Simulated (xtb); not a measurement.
# [CoHCl5]3− ([CoHCl5]3-): GFN2-xTB (hess scc accuracy 0.3)

Wanted: the harmonic vibrations of [CoHCl5]3− ([CoHCl5]3-). 

The results are computed with xtb 6.7.1 later snapshot.

8 further runs of the same task are left out: 8 set aside as unsound or not needed.

**1. The molecule**

[CoHCl5]3− has 7 atoms, charge -3, and is taken as a singlet. As SMILES, `[H][Co-3]([Cl])([Cl])([Cl])([Cl])[Cl]`. Geometry: optimised at GFN2-xTB.

Bond lengths: Co1–Cl3 2.407 Å, Co1–Cl4 2.344 Å, Co1–Cl5 2.344 Å, Co1–Cl6 2.344 Å, Co1–Cl7 2.344 Å, Co1–H2 1.435 Å. Some angles: Cl3–Co1–Cl4 92.0°, Cl3–Co1–Cl5 92.0°, Cl3–Co1–Cl6 92.0°, Cl3–Co1–Cl7 92.0°, Cl4–Co1–Cl5 175.9°, Cl4–Co1–Cl6 89.9°, Cl4–Co1–Cl7 89.9°, Cl5–Co1–Cl6 89.9°, Cl5–Co1–Cl7 89.9°, Cl6–Co1–Cl7 175.9°.

**2. The harmonic vibrations at GFN2-xTB (hess scc accuracy 0.3)**

Input file .CHRG:

```
-3
```

Input file .UHF:

```
0
```

Input file xcontrol:

```
$hess
   sccacc=0.3
$end
```

Input file geom.xyz:

```xyz
7

Co    -0.00088    -0.00038     0.09149
H     -0.01428    -0.00656     1.52601
Cl     0.02169     0.00995    -2.31546
Cl     2.34111     0.00467     0.19644
Cl    -2.34443    -0.00618     0.15253
Cl    -0.00714     2.34211     0.18450
Cl     0.00390    -2.34360     0.16447
```

Run with:

```
$ xtb geom.xyz --gfn 2 -I xcontrol --hess > geom.out 2> xtb.err
```

Log:

```text
* xtb version 6.7.1
   ID    Z sym.   atoms
    1   27 Co     1
    2    1 H      2
    3   17 Cl     3-7

           -------------------------------------------------
          |                Calculation Setup                |
           -------------------------------------------------

          program call               : xtb geom.xyz --gfn 2 -I xcontrol --hess
          coordinate file            : geom.xyz
          omp threads                :                     1

molecular fragmentation (1/2 indicates fragments):
1111112
# atoms in fragment 1/2:     6     1
 fragment masses (1/2) :      201.75       35.45
CMA distance (Bohr)    :   5.276
constraining FC (au)   :  0.0500

           -------------------------------------------------
          |                 G F N 2 - x T B                 |
           -------------------------------------------------

      * Hamiltonian:
        H0-scaling (s, p, d)           1.850000    2.230000    2.230000
        zeta-weighting                 0.500000
      * Dispersion:
        s8                             2.700000
        a1                             0.520000
        a2                             5.000000
        s9                             5.000000
      * Repulsion:
        kExp                           1.500000    1.000000
        rExp                           1.000000
      * Coulomb:
        alpha                          2.000000
        third order                    shell-resolved
        anisotropic                    true
        a3                             3.000000
        a5                             4.000000
        cn-shift                       1.200000
        cn-exp                         4.000000
        max-rad                        5.000000

          ...................................................
          :                      SETUP                      :
          :.................................................:
          :  # basis functions                  61          :
          :  # atomic orbitals                  55          :
          :  # shells                           19          :
          :  # electrons                        48          :
          :  max. iterations                   250          :
          :  Hamiltonian                  GFN2-xTB          :
          :  restarted?                      false          :
          :  GBSA solvation                  false          :
          :  PC potential                    false          :
          :  electronic temp.          300.0000000     K    :
          :  accuracy                    1.0000000          :
          :  -> integral cutoff          0.2500000E+02      :
          :  -> integral neglect         0.1000000E-07      :
          :  -> SCF convergence          0.1000000E-05 Eh   :
          :  -> wf. convergence          0.1000000E-03 e    :
          :  Broyden damping             0.4000000          :
          :  net charge                         -3          :
          :  unpaired electrons                  0          :
          ...................................................

 iter      E             dE          RMSdq      gap      omega  full diag
   1    -27.4591296 -0.274591E+02  0.933E+00    0.64       0.0  T
   2    -27.4891183 -0.299887E-01  0.482E+00    0.79       1.0  T
   3    -27.4928317 -0.371345E-02  0.222E+00    0.72       1.0  T
   4    -27.4954699 -0.263818E-02  0.109E+00    0.73       1.0  T
   5    -27.4963671 -0.897178E-03  0.272E-01    0.70       1.0  T
   6    -27.4965207 -0.153579E-03  0.141E-01    0.71       1.0  T
   7    -27.4965561 -0.353886E-04  0.680E-02    0.70       1.0  T
   8    -27.4965637 -0.766020E-05  0.437E-02    0.70       1.0  T
   9    -27.4965681 -0.436541E-05  0.123E-02    0.70       3.1  T
  10    -27.4965683 -0.167343E-06  0.690E-03    0.70       5.5  T
  11    -27.4965684 -0.159412E-06  0.378E-03    0.70      10.0  T
  12    -27.4965684 -0.922801E-08  0.101E-03    0.70      37.6  T
  13    -27.4965684 -0.116953E-08  0.183E-04    0.70     207.0  T
  14    -27.4965684 -0.244782E-10  0.830E-05    0.70     455.2  T

   *** convergence criteria satisfied after 14 iterations ***

         #    Occupation            Energy/Eh            Energy/eV
      -------------------------------------------------------------
         1        2.0000           -0.6315805             -17.1862
       ...           ...                  ...                  ...
        18        2.0000            0.0123163               0.3351
        19        2.0000            0.0193603               0.5268
        20        2.0000            0.0193603               0.5268
        21        2.0000            0.0213732               0.5816
        22        2.0000            0.0676368               1.8405
        23        2.0000            0.0681350               1.8540
        24        2.0000            0.0681351               1.8540 (HOMO)
        25        0.0000            0.0939273               2.5559 (LUMO)
        26                          0.1285081               3.4969
        27                          0.4867014              13.2438
        28                          0.4915415              13.3755
        29                          0.4915525              13.3758
       ...                                ...                  ...
        55                          1.9943647              54.2694
      -------------------------------------------------------------
                  HL-Gap            0.0257922 Eh            0.7018 eV
             Fermi-level            0.0814836 Eh            2.2173 eV

 SCC (total)                   0 d,  0 h,  0 min,  0.011 sec
 SCC setup                      ...        0 min,  0.000 sec (  0.610%)
 Dispersion                     ...        0 min,  0.000 sec (  0.194%)
 classical contributions        ...        0 min,  0.000 sec (  0.047%)
 integral evaluation            ...        0 min,  0.001 sec ( 13.389%)
 iterations                     ...        0 min,  0.007 sec ( 62.366%)
 molecular gradient             ...        0 min,  0.002 sec ( 22.461%)
 printout                       ...        0 min,  0.000 sec (  0.839%)

         :::::::::::::::::::::::::::::::::::::::::::::::::::::
         ::                     SUMMARY                     ::
         :::::::::::::::::::::::::::::::::::::::::::::::::::::
         :: total energy             -27.488751549624 Eh    ::
         :: gradient norm              0.000007656698 Eh/a0 ::
         :: HOMO-LUMO gap              0.701842455253 eV    ::
         ::.................................................::
         :: SCC energy               -27.496555076015 Eh    ::
         :: -> isotropic ES            0.802540470108 Eh    ::
         :: -> anisotropic ES         -0.095040579067 Eh    ::
         :: -> anisotropic XC         -0.064553668509 Eh    ::
         :: -> dispersion             -0.013442918198 Eh    ::
         :: repulsion energy           0.007803526391 Eh    ::
         :: add. restraining           0.000000000000 Eh    ::
         :: total charge              -2.999999999902 e     ::
         :::::::::::::::::::::::::::::::::::::::::::::::::::::

           -------------------------------------------------
          |                Numerical Hessian                |
           -------------------------------------------------
step length          :   0.00500
SCC accuracy         :   0.30000
Hessian scale factor :   1.00000
frozen atoms in %    :   0.00000    0
RMS gradient         :   0.00001
estimated CPU  time      0.01 min

writing file <hessian>, containing the non-mass-weighted Hessian matrix in atomic units (Eₕ/Bohr²).

 projected vibrational frequencies (cm⁻¹)
eigval :       -0.00    -0.00    -0.00    -0.00     0.00     0.00
eigval :       82.48   102.24   102.24   123.30   124.62   127.66
eigval :      127.69   132.65   168.33   204.71   204.72   222.92
eigval :      865.57   865.57  1960.93
           -------------------------------------------------
          |                Property Printout                |
           -------------------------------------------------

    * Orbital Energies and Occupations

         #    Occupation            Energy/Eh            Energy/eV
      -------------------------------------------------------------
         1        2.0000           -0.6315809             -17.1862
       ...           ...                  ...                  ...
        12        2.0000            0.0042292               0.1151
        13        2.0000            0.0063426               0.1726
        14        2.0000            0.0070491               0.1918
        15        2.0000            0.0111792               0.3042
        16        2.0000            0.0112153               0.3052
        17        2.0000            0.0112153               0.3052
        18        2.0000            0.0123161               0.3351
        19        2.0000            0.0193599               0.5268
        20        2.0000            0.0193599               0.5268
        21        2.0000            0.0213728               0.5816
        22        2.0000            0.0676357               1.8405
        23        2.0000            0.0681339               1.8540
        24        2.0000            0.0681340               1.8540 (HOMO)
        25        0.0000            0.0939264               2.5559 (LUMO)
        26                          0.1285072               3.4969
        27                          0.4867010              13.2438
        28                          0.4915412              13.3755
        29                          0.4915522              13.3758
        30                          0.4916124              13.3775
        31                          0.4916124              13.3775
        32                          0.4916693              13.3790
        33                          0.4916693              13.3790
        34                          0.4917099              13.3801
        35                          0.4919640              13.3870
       ...                                ...                  ...
        55                          1.9943639              54.2694
      -------------------------------------------------------------
                  HL-Gap            0.0257924 Eh            0.7018 eV
             Fermi-level            0.0814826 Eh            2.2173 eV

     #   Z          covCN         q      C6AA      α(0)
     1  27          4.454     0.465   135.328    23.834
     2   1          0.911    -0.272    18.263     6.685
     3  17          0.677    -0.705   122.928    16.956
     4  17          0.725    -0.622   119.958    16.753
     5  17          0.725    -0.622   119.958    16.753
     6  17          0.725    -0.622   119.958    16.753
     7  17          0.725    -0.622   119.958    16.753

 Mol. C6AA /au·bohr⁶  :       4980.882478
 Mol. C8AA /au·bohr⁸  :     227114.573623
 Mol. α(0) /au        :        114.484787

Wiberg/Mayer (AO) data.
largest (>0.10) Wiberg bond orders for each atom

 ---------------------------------------------------------------------------
     #   Z sym  total        # sym  WBO       # sym  WBO       # sym  WBO
 ---------------------------------------------------------------------------
     1  27      3.814 --     2      0.890     4      0.610     6      0.610
                             7      0.610     5      0.610     3      0.483
     2   1      0.926 --     1      0.890
     3  17      0.525 --     1      0.483
     4  17      0.654 --     1      0.610
     5  17      0.654 --     1      0.610
     6  17      0.654 --     1      0.610
     7  17      0.654 --     1      0.610
 ---------------------------------------------------------------------------

Topologies differ in total number of bonds
Writing topology from bond orders to xtbtopo.mol

molecular dipole:
                 x           y           z       tot (Debye)
 q only:       -0.015      -0.007       1.560
   full:       -0.014      -0.006       1.472       3.742
Molecule has the following symmetry elements: (C4) (C2) 4*(sigma)
It seems to be the C4v point group
molecular quadrupole (traceless):
                xx          xy          yy          xz          yz          zz
 q only:       -4.181       0.001      -4.183      -0.117      -0.054       8.364
  q+dip:       -8.432       0.001      -8.434      -0.237      -0.109      16.866
   full:       -7.915       0.001      -7.917      -0.222      -0.102      15.831

           -------------------------------------------------
          |               Frequency Printout                |
           -------------------------------------------------
 projected vibrational frequencies (cm⁻¹)
eigval :       -0.00    -0.00    -0.00    -0.00     0.00     0.00
eigval :       82.48   102.24   102.24   123.30   124.62   127.66
eigval :      127.69   132.65   168.33   204.71   204.72   222.92
eigval :      865.57   865.57  1960.93
 reduced masses (amu)
    1:     31.00    2:     33.27    3:     33.35    4:     30.33    5:     36.66    6:     32.70
    7:     35.45    8:     33.87    9:     33.87   10:     35.45   11:     35.33   12:     34.32
   13:     34.32   14:     35.45   15:     32.43   16:     40.55   17:     40.55   18:     33.77
   19:      1.02   20:      1.02   21:      1.03
 IR intensities (km·mol⁻¹)
    1:      8.71    2:     22.15    3:     24.19    4:      4.07    5:     19.14    6:     31.57
    7:      0.00    8:      0.00    9:      0.00   10:      0.00   11:      3.90   12:      5.03
   13:      5.02   14:      0.00   15:      8.81   16:     49.18   17:     49.21   18:     11.45
   19:     25.49   20:     25.80   21:    220.25
 Raman intensities (Ä⁴*amu⁻¹)
    1:      0.00    2:      0.00    3:      0.00    4:      0.00    5:      0.00    6:      0.00
    7:      0.00    8:      0.00    9:      0.00   10:      0.00   11:      0.00   12:      0.00
   13:      0.00   14:      0.00   15:      0.00   16:      0.00   17:      0.00   18:      0.00
   19:      0.00   20:      0.00   21:      0.00
 output can be read by thermo (or use thermo option).
 writing <g98.out> molden fake output.
 recommended (thermochemical) frequency scaling factor: 1.0
           -------------------------------------------------
          |             Thermodynamic Functions             |
           -------------------------------------------------

c4v symmetry found (for desy threshold:  0.10E+00) used in thermo

          ...................................................
          :                      SETUP                      :
          :.................................................:
          :  # frequencies                          15      :
          :  # imaginary freq.                       0      :
          :  linear?                             false      :
          :  only rotor calc.                    false      :
          :  symmetry                              c4v      :
          :  rotational number                       4      :
          :  scaling factor                  1.0000000      :
          :  rotor cutoff                   50.0000000 cm⁻¹ :
          :  imag. cutoff                  -20.0000000 cm⁻¹ :
          :.................................................:

    mode    ω/cm⁻¹     T·S(HO)/kcal·mol⁻¹    T·S(FR)/kcal·mol⁻¹   T·S(vib)
   ------------------------------------------------------------------------
       1     82.48    -1.14223 ( 88.10%)    -0.90819 ( 11.90%)    -1.11438
       2    102.24    -1.01706 ( 94.59%)    -0.84459 (  5.41%)    -1.00773
       3    102.24    -1.01705 ( 94.59%)    -0.84458 (  5.41%)    -1.00772
       4    123.30    -0.90876 ( 97.37%)    -0.78910 (  2.63%)    -0.90561
       5    124.62    -0.90261 ( 97.47%)    -0.78594 (  2.53%)    -0.89967
       6    127.66    -0.88877 ( 97.70%)    -0.77880 (  2.30%)    -0.88624
       7    127.69    -0.88866 ( 97.70%)    -0.77874 (  2.30%)    -0.88614
       8    132.65    -0.86679 ( 98.02%)    -0.76745 (  1.98%)    -0.86483
       9    168.33    -0.73167 ( 99.23%)    -0.69690 (  0.77%)    -0.73140
      10    204.71    -0.62324 ( 99.65%)    -0.63894 (  0.35%)    -0.62330
      11    204.72    -0.62321 ( 99.65%)    -0.63893 (  0.35%)    -0.62327
      12    222.92    -0.57699 ( 99.75%)    -0.61369 (  0.25%)    -0.57708
   ------------------------------------------------------------------------

   temp. (K)  partition function   enthalpy   heat capacity  entropy
                                   cal/mol     cal/K/mol   cal/K/mol   J/K/mol
 298.15  VIB  0.708E+04             5030.790     23.608     34.289
         ROT  0.307E+06              888.727      2.981     28.087
         INT  0.217E+10             5919.517     26.589     62.376
         TR   0.112E+27             1481.212      4.968     42.293
         TOT                        7400.7296    31.5571   104.6688   437.9341

       T/K    H(0)-H(T)+PV         H(T)/Eh          T*S/Eh         G(T)/Eh
   ------------------------------------------------------------------------
    298.15    0.117938E-01    0.241315E-01    0.497315E-01   -0.256000E-01
   ------------------------------------------------------------------------

         :::::::::::::::::::::::::::::::::::::::::::::::::::::
         ::                  THERMODYNAMIC                  ::
         :::::::::::::::::::::::::::::::::::::::::::::::::::::
         :: total free energy         -27.514351551437 Eh   ::
         ::.................................................::
         :: total energy              -27.488751549642 Eh   ::
         :: zero point energy           0.012337696346 Eh   ::
         :: G(RRHO) w/o ZPVE           -0.037937698141 Eh   ::
         :: G(RRHO) contrib.           -0.025600001795 Eh   ::
         :::::::::::::::::::::::::::::::::::::::::::::::::::::

           -------------------------------------------------
          | TOTAL ENERGY              -27.488751549642 Eh   |
          | TOTAL ENTHALPY            -27.464620039999 Eh   |
          | TOTAL FREE ENERGY         -27.514351551437 Eh   |
          | GRADIENT NORM               0.000007591878 Eh/α |
          | HOMO-LUMO GAP               0.701846868913 eV   |
           -------------------------------------------------

------------------------------------------------------------------------
------------------------------------------------------------------------
 total:
 * wall-time:     0 d,  0 h,  0 min,  0.329 sec
 *  cpu-time:     0 d,  0 h,  0 min,  0.329 sec
 * ratio c/w:     1.000 speedup
 SCF:
 * wall-time:     0 d,  0 h,  0 min,  0.011 sec
 *  cpu-time:     0 d,  0 h,  0 min,  0.011 sec
 * ratio c/w:     0.998 speedup
 analytical hessian:
 * wall-time:     0 d,  0 h,  0 min,  0.311 sec
 *  cpu-time:     0 d,  0 h,  0 min,  0.311 sec
 * ratio c/w:     1.000 speedup
```

Standard error:

```text
normal termination of xtb
```

Wall time 0.34 s (1 thread of Arm Neoverse V2, shared host).

**3. Outcome**

Level: GFN2-xTB (hess scc accuracy 0.3).

```
                      quantity          value
                  total energy   -27.48875 Eh
                   HOMO energy        1.85 eV
                   LUMO energy        2.56 eV
                 HOMO–LUMO gap        0.70 eV
             dispersion energy  -35.29 kJ/mol
mean polarisability (D4 model)    114.5 bohr³
    lowest harmonic wavenumber        82 cm⁻¹
   highest harmonic wavenumber      1961 cm⁻¹
             zero-point energy    32.4 kJ/mol
```

All 15 modes are real, so the shape is a minimum at this level. Mulliken charges run from -0.70 on Cl3 to +0.46 on Co1. The HOMO lies at positive energy, 1.85 eV: the electron is unbound at this level or held by a compact basis; values depend on the basis.
